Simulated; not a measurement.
# HfZr2Se6: properties of a relaxed candidate, part 2 of 2

The task, for HfZr2Se6: see whether it has a gap, which orbitals make up the states near it and how charge is shared, tighten the relaxation and compute its phonons.

DFT PBE, scalar-relativistic, plane waves, PAW. Earlier steps stand in the parts before.

### Step 7. Phonons on a q mesh

Input file input.yaml:

```yaml
crystal:
  lattice:
    - [3.7897606449, -2.89e-08, 0.0]
    - [-1.8948802974, 3.2820290072, 0.0]
    - [0.0, 0.0, 20.8184443007]
  atoms:
    - { symbol: Zr, position: [0.0, 0.0, 0.834446937] }
    - { symbol: Zr, position: [0.0, 0.0, 0.165553063] }
    - { symbol: Hf, position: [0.0, 0.0, 0.5] }
    - { symbol: Se, position: [0.3333333333, 0.6666666667, 0.9106814956] }
    - { symbol: Se, position: [0.3333333333, 0.6666666667, 0.2417860777] }
    - { symbol: Se, position: [0.3333333333, 0.6666666667, 0.5753456088] }
    - { symbol: Se, position: [0.6666666667, 0.3333333333, 0.0893185044] }
    - { symbol: Se, position: [0.6666666667, 0.3333333333, 0.4246543912] }
    - { symbol: Se, position: [0.6666666667, 0.3333333333, 0.7582139223] }
basis:
  ecutwfc: 420
kpoints:
  mp_grid: { grid: [12, 12, 2] }
hamiltonian:
  xc: pbe
scf:
  occupations: { method: fixed }
output:
  eigenvalues: true
phonons:
  method: dfpt
  dielectric: true
  rigid_motions: translations
  eigenvectors: true
  qmesh: [2, 2, 1]
  temperatures: { t_max: 1000, t_step: 100 }
  qpath:
    path:
      - [[0.0, 0.0, 0.0], [0.5, 0.0, 0.0], [0.33333333, 0.33333333, 0.0], [0.0, 0.0, 0.0], [0.0, 0.0, 0.5], [0.5, 0.0, 0.5], [0.33333333, 0.33333333, 0.5], [0.0, 0.0, 0.5]]
      - [[0.5, 0.0, 0.5], [0.5, 0.0, 0.0]]
      - [[0.33333333, 0.33333333, 0.5], [0.33333333, 0.33333333, 0.0]]
    npoints: 8
```

The run is started by

```
dft run input.yaml --threads 4 --pin off --max-ram 8192MiB --backend cpu --events-out ev --progress --plain --runs-dir out
```

Standard output:

```text
Warning: phonons: the dynamical matrix that this run interpolates holds no multipole term above the dipole-dipole one, and a site of this crystal is no centre of inversion, so its interpolated transverse optical and acoustic branches and sound speeds can stay off near Gamma, and the density of states and the thermodynamics with them. What a run solves at a wave vector of phonons.qpoints, Gamma apart, where the deck admits one, is free of this, and under fd what a larger phonons.supercell samples
Warning: RAYON_NUM_THREADS=4 ignored (pool sized by the plan → 4); use --threads N
Engine: dft, x86_64-unknown-linux-gnu
Pseudopotentials: kind: paw
Pseudopotential: Zr, paw, valence charge 12, recommended cutoff 420 eV (normal), Zr.paw
Pseudopotential: Hf, paw, valence charge 26, recommended cutoff 420 eV (normal), Hf.paw
Pseudopotential: Se, paw, valence charge 16, recommended cutoff 420 eV (normal), Se.paw
Functional definition: PBE
  parameter kappa = 0.804
  parameter beta = 0.06672455060314922
  exchange = pbe_x(kappa = kappa, mu = beta*pi^2/3)
  correlation = pbe_c(beta = beta)
Crystal: 9 atoms, lattice volume = 258.942 Å³
Basis set: ecut = 420 eV, 5121 PW (Γ), exchange–correlation on 54×54×288 points (8 copies of the dense FFT grid, shifted against one another)
Bands: 88, of which v1, the nominal top of the filled ones, is band 73 counted from 1 (72 counted from 0)
Symmetry: 12 space group operations
k-points: 86 of 288 (irreducible under 2 space group operations, time reversal used)
Non-local potential: Zr, projectors of the file, l = 0: 3, l = 1: 2, l = 2: 2, l = 3: 2
Non-local potential: Hf, projectors of the file, l = 0: 3, l = 1: 2, l = 2: 2, l = 3: 3
Non-local potential: Se, projectors of the file, l = 0: 2, l = 1: 2, l = 2: 3, l = 3: 1
PAW form: soft (Blöchl's): semilocal exchange-correlation on the pseudo side does not see the compensation charge
PAW one-centre angular grid: Zr, 590 points (default); XC on 64 Gauss nodes
PAW one-centre angular grid: Hf, 590 points (default); XC on 64 Gauss nodes
PAW one-centre angular grid: Se, 590 points (default); XC on 64 Gauss nodes
Initial density: superposition of atomic densities (neutral atoms: chi_scale 0, normalization atom), corrected by the library's trained network
Initial wavefunctions: pseudopotential atomic-orbital guess
Functional: x = pbe(κ = 0.804, μ = 0.2195149727645171), c = pbe(β = 0.06672455060314922)
SCF iter   1: F=—  HF=-56915.692098 eV  |F-HF|=—  |Δ(HF+E_count)|=         —  Δρ=1.30e-3  dr2=8.62e-3  ethr=1.77e-3  ⟨swp⟩=4.3  Hψ=21802  notcnv=0  defer=798
preconditioner: auto → Resta (q_TF=auto, 2.480 Å⁻¹)  ε∞=4.5  [insulator: Δε(μ)=0.424 eV  Ē_g=9.705 eV  n_scr=82 (ndim 8)  ℏωp=18.2 eV  f_vac=0.191  ε∞_Penn≈4.5]
SCF iter   2: F=—  HF=-56915.691394 eV  |F-HF|=—  |Δ(HF+E_count)|=   7.04e-4  Δρ=7.61e-4  dr2=1.28e-3  ethr=5.90e-6  ⟨swp⟩=2.0  Hψ=12055  notcnv=0  defer=1116
SCF iter   3: F=—  HF=-56915.691856 eV  |F-HF|=—  |Δ(HF+E_count)|=   4.62e-4  Δρ=3.67e-4  dr2=5.21e-4  ethr=8.74e-7  ⟨swp⟩=2.0  Hψ=8634  notcnv=0  defer=990
SCF iter   4: F=—  HF=-56915.692128 eV  |F-HF|=—  |Δ(HF+E_count)|=   2.72e-4  Δρ=1.00e-4  dr2=1.40e-4  ethr=3.57e-7  ⟨swp⟩=2.0  Hψ=8813  notcnv=0  defer=859
SCF iter   5: F=—  HF=-56915.692130 eV  |F-HF|=—  |Δ(HF+E_count)|=   2.09e-6  Δρ=5.78e-5  dr2=2.70e-5  ethr=9.61e-8  ⟨swp⟩=2.0  Hψ=9631  notcnv=0  defer=554
SCF iter   6: F=—  HF=-56915.692131 eV  |F-HF|=—  |Δ(HF+E_count)|=   1.83e-7  Δρ=2.44e-5  dr2=4.49e-6  ethr=1.85e-8  ⟨swp⟩=2.1  Hψ=11705  notcnv=0  defer=546
SCF iter   7: F=—  HF=-56915.692283 eV  |F-HF|=—  |Δ(HF+E_count)|=   1.53e-4  Δρ=9.63e-6  dr2=4.84e-7  ethr=3.08e-9  ⟨swp⟩=2.0  Hψ=12524  notcnv=0  defer=546
SCF iter   8: F=—  HF=-56915.692283 eV  |F-HF|=—  |Δ(HF+E_count)|=   1.91e-7  Δρ=7.05e-6  dr2=2.33e-7  ethr=3.31e-10  ⟨swp⟩=2.2  Hψ=13318  notcnv=0  defer=546
SCF iter   9: F=—  HF=-56915.692283 eV  |F-HF|=—  |Δ(HF+E_count)|=   3.08e-8  Δρ=1.95e-6  dr2=2.08e-8  ethr=1.60e-10  ⟨swp⟩=2.2  Hψ=13318  notcnv=0  defer=546
SCF iter  10: F=—  HF=-56915.692283 eV  |F-HF|=—  |Δ(HF+E_count)|=   9.28e-9  Δρ=7.71e-7  dr2=2.26e-9  ethr=1.43e-11  ⟨swp⟩=2.0  Hψ=12011  notcnv=0  defer=546
[... 2 lines left out ...]
SCF 1 converged in 12 iterations: F = -56915.692283 eV  dr2 = 7.44e-11
DFPT response loops at Γ: preconditioner auto → none (the input reference at scf.mixing.eps_inf says where Resta's filter doesn't serve); β = 0.50; Broyden in place of MSR1
the response loops of the zone centre start from zero, take more passes and end by a threshold: the memory limit or budget leaves too little room for the subspace of the ground state's own states beside the solves, or none could be made (phonons.method)
── the response to a field inside a basis, on 16×16×4 k-points: an SCF that follows is theirs, and a resumed run solves both again ──
Bands: 74, of which v1, the nominal top of the filled ones, is band 73 counted from 1 (72 counted from 0)
k-points: 272 of 1024 (irreducible under 4 space group operations)
Initial density: handed on by an earlier stage of this run
Initial wavefunctions: pseudopotential atomic-orbital guess (no wavefunctions were taken with the density)
Eigensolver: Dense (272 Hₖ)
[... 1 line left out ...]
preconditioner: auto → Resta (q_TF=auto, 2.480 Å⁻¹)  ε∞=6.5  [insulator: Δε(μ)=0.467 eV  Ē_g=7.714 eV  n_scr=82 (ndim 8)  ℏωp=18.2 eV  f_vac=0.193  ε∞_Penn≈6.5]
[... 2 lines left out ...]
SCF iter   4: F=—  HF=-56915.409092 eV  |F-HF|=—  |Δ(HF+E_count)|=   2.04e-7  Δρ=1.23e-5  dr2=4.39e-7  ethr=2.81e-9
SCF iter   5: F=-56915.409093 eV  HF=-56915.409093 eV  |F-HF|=3.20e-8  |Δ(HF+E_count)|=   4.54e-7  Δρ=2.90e-6  dr2=4.29e-8  ethr=3.01e-10
SCF 1 converged in 5 iterations: F = -56915.409093 eV  dr2 = 4.29e-8
── the response to a field inside a basis, on 16×16×4 k-points: an SCF that follows is theirs, and a resumed run solves both again ──
Eigensolver: Dense (272 Hₖ)
SCF iter   1: F=—  HF=-56915.408991 eV  |F-HF|=—  |Δ(HF+E_count)|=         —  Δρ=3.78e-4  dr2=1.64e-4  ethr=1.00e-1
SCF iter   2: F=—  HF=-56915.409056 eV  |F-HF|=—  |Δ(HF+E_count)|=   6.53e-5  Δρ=2.17e-4  dr2=5.73e-5  ethr=1.13e-7
SCF iter   3: F=—  HF=-56915.409092 eV  |F-HF|=—  |Δ(HF+E_count)|=   3.61e-5  Δρ=3.74e-5  dr2=4.11e-6  ethr=3.92e-8
SCF iter   4: F=—  HF=-56915.409092 eV  |F-HF|=—  |Δ(HF+E_count)|=   2.04e-7  Δρ=1.23e-5  dr2=4.39e-7  ethr=2.81e-9
SCF iter   5: F=-56915.409093 eV  HF=-56915.409093 eV  |F-HF|=3.20e-8  |Δ(HF+E_count)|=   4.54e-7  Δρ=2.90e-6  dr2=4.29e-8  ethr=3.01e-10
SCF 1 converged in 5 iterations: F = -56915.409093 eV  dr2 = 4.29e-8
── the response to a field on a shifted mesh, of 12×12×2 k-points 0 0.25 0 of a step off Γ: an SCF that follows is theirs, and a resumed run solves both again ──
Symmetry: 4 space group operations
k-points: 288 (irreducible under 1 space group operation)
iter 1 solved again at ethr=1.54e-7 eV; its pass at ethr=3.10e-3 eV (dr2=2.25e-4 eV) is discarded
SCF iter   1: F=—  HF=-56915.692680 eV  |F-HF|=—  |Δ(HF+E_count)|=         —  Δρ=1.56e-5  dr2=1.08e-6  ethr=1.54e-7  ⟨swp⟩=3.8  Hψ=132582  notcnv=0  defer=3743
preconditioner: auto → Resta (q_TF=auto, 2.480 Å⁻¹)  ε∞=4.5  [insulator: Δε(μ)=0.440 eV  Ē_g=9.680 eV  n_scr=82 (ndim 8)  ℏωp=18.2 eV  f_vac=0.193  ε∞_Penn≈4.5]
SCF iter   2: F=—  HF=-56915.692832 eV  |F-HF|=—  |Δ(HF+E_count)|=   1.52e-4  Δρ=6.13e-6  dr2=8.51e-8  ethr=6.85e-11  ⟨swp⟩=8.9  Hψ=110729  notcnv=0
```

Wall time 42 min (4 threads of Intel Xeon Platinum 8259CL at 2.50GHz (Skylake/Cascade Lake), shared host).

The run hit its time limit, so its numbers aren't used.

### Step 8. Linear response at Γ

input.yaml, as its differences from that of step 7:

```diff
@@ -30,9 +30 @@
   eigenvectors: true
-  qmesh: [2, 2, 1]
-  temperatures: { t_max: 1000, t_step: 100 }
-  qpath:
-    path:
-      - [[0.0, 0.0, 0.0], [0.5, 0.0, 0.0], [0.33333333, 0.33333333, 0.0], [0.0, 0.0, 0.0], [0.0, 0.0, 0.5], [0.5, 0.0, 0.5], [0.33333333, 0.33333333, 0.5], [0.0, 0.0, 0.5]]
-      - [[0.5, 0.0, 0.5], [0.5, 0.0, 0.0]]
-      - [[0.33333333, 0.33333333, 0.5], [0.33333333, 0.33333333, 0.0]]
-    npoints: 8
```

The run is started by

```
dft run input.yaml --threads 4 --pin off --max-ram 8192MiB --backend cpu --events-out ev --progress --plain --runs-dir out
```

Standard output:

```text
Warning: RAYON_NUM_THREADS=4 ignored (pool sized by the plan → 4); use --threads N
Engine: dft, x86_64-unknown-linux-gnu
Pseudopotentials: kind: paw
Pseudopotential: Zr, paw, valence charge 12, recommended cutoff 420 eV (normal), Zr.paw
Pseudopotential: Hf, paw, valence charge 26, recommended cutoff 420 eV (normal), Hf.paw
Pseudopotential: Se, paw, valence charge 16, recommended cutoff 420 eV (normal), Se.paw
Functional definition: PBE
  parameter kappa = 0.804
  parameter beta = 0.06672455060314922
  exchange = pbe_x(kappa = kappa, mu = beta*pi^2/3)
  correlation = pbe_c(beta = beta)
Crystal: 9 atoms, lattice volume = 258.942 Å³
Basis set: ecut = 420 eV, 5121 PW (Γ), exchange–correlation on 54×54×288 points (8 copies of the dense FFT grid, shifted against one another)
Bands: 88, of which v1, the nominal top of the filled ones, is band 73 counted from 1 (72 counted from 0)
Symmetry: 12 space group operations
k-points: 86 of 288 (irreducible under 2 space group operations, time reversal used)
Non-local potential: Zr, projectors of the file, l = 0: 3, l = 1: 2, l = 2: 2, l = 3: 2
Non-local potential: Hf, projectors of the file, l = 0: 3, l = 1: 2, l = 2: 2, l = 3: 3
Non-local potential: Se, projectors of the file, l = 0: 2, l = 1: 2, l = 2: 3, l = 3: 1
PAW form: soft (Blöchl's): semilocal exchange-correlation on the pseudo side does not see the compensation charge
PAW one-centre angular grid: Zr, 590 points (default); XC on 64 Gauss nodes
PAW one-centre angular grid: Hf, 590 points (default); XC on 64 Gauss nodes
PAW one-centre angular grid: Se, 590 points (default); XC on 64 Gauss nodes
Initial density: superposition of atomic densities (neutral atoms: chi_scale 0, normalization atom), corrected by the library's trained network
Initial wavefunctions: pseudopotential atomic-orbital guess
Functional: x = pbe(κ = 0.804, μ = 0.2195149727645171), c = pbe(β = 0.06672455060314922)
SCF iter   1: F=—  HF=-56915.692098 eV  |F-HF|=—  |Δ(HF+E_count)|=         —  Δρ=1.30e-3  dr2=8.62e-3  ethr=1.77e-3  ⟨swp⟩=4.3  Hψ=21802  notcnv=0  defer=798
preconditioner: auto → Resta (q_TF=auto, 2.480 Å⁻¹)  ε∞=4.5  [insulator: Δε(μ)=0.424 eV  Ē_g=9.705 eV  n_scr=82 (ndim 8)  ℏωp=18.2 eV  f_vac=0.191  ε∞_Penn≈4.5]
SCF iter   2: F=—  HF=-56915.691394 eV  |F-HF|=—  |Δ(HF+E_count)|=   7.04e-4  Δρ=7.61e-4  dr2=1.28e-3  ethr=5.90e-6  ⟨swp⟩=2.0  Hψ=12055  notcnv=0  defer=1116
SCF iter   3: F=—  HF=-56915.691856 eV  |F-HF|=—  |Δ(HF+E_count)|=   4.62e-4  Δρ=3.67e-4  dr2=5.21e-4  ethr=8.74e-7  ⟨swp⟩=2.0  Hψ=8634  notcnv=0  defer=990
SCF iter   4: F=—  HF=-56915.692128 eV  |F-HF|=—  |Δ(HF+E_count)|=   2.72e-4  Δρ=1.00e-4  dr2=1.40e-4  ethr=3.57e-7  ⟨swp⟩=2.0  Hψ=8813  notcnv=0  defer=859
SCF iter   5: F=—  HF=-56915.692130 eV  |F-HF|=—  |Δ(HF+E_count)|=   2.09e-6  Δρ=5.78e-5  dr2=2.70e-5  ethr=9.61e-8  ⟨swp⟩=2.0  Hψ=9631  notcnv=0  defer=554
SCF iter   6: F=—  HF=-56915.692131 eV  |F-HF|=—  |Δ(HF+E_count)|=   1.83e-7  Δρ=2.44e-5  dr2=4.49e-6  ethr=1.85e-8  ⟨swp⟩=2.1  Hψ=11705  notcnv=0  defer=546
SCF iter   7: F=—  HF=-56915.692283 eV  |F-HF|=—  |Δ(HF+E_count)|=   1.53e-4  Δρ=9.63e-6  dr2=4.84e-7  ethr=3.08e-9  ⟨swp⟩=2.0  Hψ=12524  notcnv=0  defer=546
SCF iter   8: F=—  HF=-56915.692283 eV  |F-HF|=—  |Δ(HF+E_count)|=   1.91e-7  Δρ=7.05e-6  dr2=2.33e-7  ethr=3.31e-10  ⟨swp⟩=2.2  Hψ=13318  notcnv=0  defer=546
SCF iter   9: F=—  HF=-56915.692283 eV  |F-HF|=—  |Δ(HF+E_count)|=   3.08e-8  Δρ=1.95e-6  dr2=2.08e-8  ethr=1.60e-10  ⟨swp⟩=2.2  Hψ=13318  notcnv=0  defer=546
SCF iter  10: F=—  HF=-56915.692283 eV  |F-HF|=—  |Δ(HF+E_count)|=   9.28e-9  Δρ=7.71e-7  dr2=2.26e-9  ethr=1.43e-11  ⟨swp⟩=2.0  Hψ=12011  notcnv=0  defer=546
SCF iter  11: F=—  HF=-56915.692283 eV  |F-HF|=—  |Δ(HF+E_count)|=   4.26e-9  Δρ=3.51e-7  dr2=5.26e-10  ethr=1.55e-12  ⟨swp⟩=2.0  Hψ=13300  notcnv=0  defer=546
SCF iter  12: F=-56915.692283 eV  HF=-56915.692283 eV  |F-HF|=9.46e-11  |Δ(HF+E_count)|=  5.31e-10  Δρ=1.18e-7  dr2=7.44e-11  ethr=1.00e-12  ⟨swp⟩=11.2  Hψ=48781  notcnv=0
SCF 1 converged in 12 iterations: F = -56915.692283 eV  dr2 = 7.44e-11
DFPT response loops at Γ: preconditioner auto → none (the input reference at scf.mixing.eps_inf says where Resta's filter doesn't serve); β = 0.50; Broyden in place of MSR1
the response loops of the zone centre start from zero, take more passes and end by a threshold: the memory limit or budget leaves too little room for the subspace of the ground state's own states beside the solves, or none could be made (phonons.method)
```

Run time: 14 min. Hardware: 4 threads of Intel Xeon Platinum 8259CL at 2.50GHz (Skylake/Cascade Lake), shared host.

The run hit its time limit, so its numbers aren't used.

### Step 9. Summary of results

What follows sums up all 2 parts.

```
     quantity                                    value
          gap            0.42 eV, indirect on the path
Bader charges  Zr +1.91, Hf +1.98, Se -0.99 to -0.96 e
```

The gap is 0.42 eV, with the valence top at Γ and the conduction bottom at L on the path. Of the projected weight, the top eV of the valence band is Se 4p (90 %), and the lowest eV of the conduction band Zr 4d (60 %) and Se 4p (18 %). Bader charges of up to 2.0 e point to polar bonding. These runs have no spin-orbit coupling; with Hf it would split and shift bands. Layers here are held mostly by dispersion, which this level lacks, so their spacing and the stiffness across them are unreliable there.
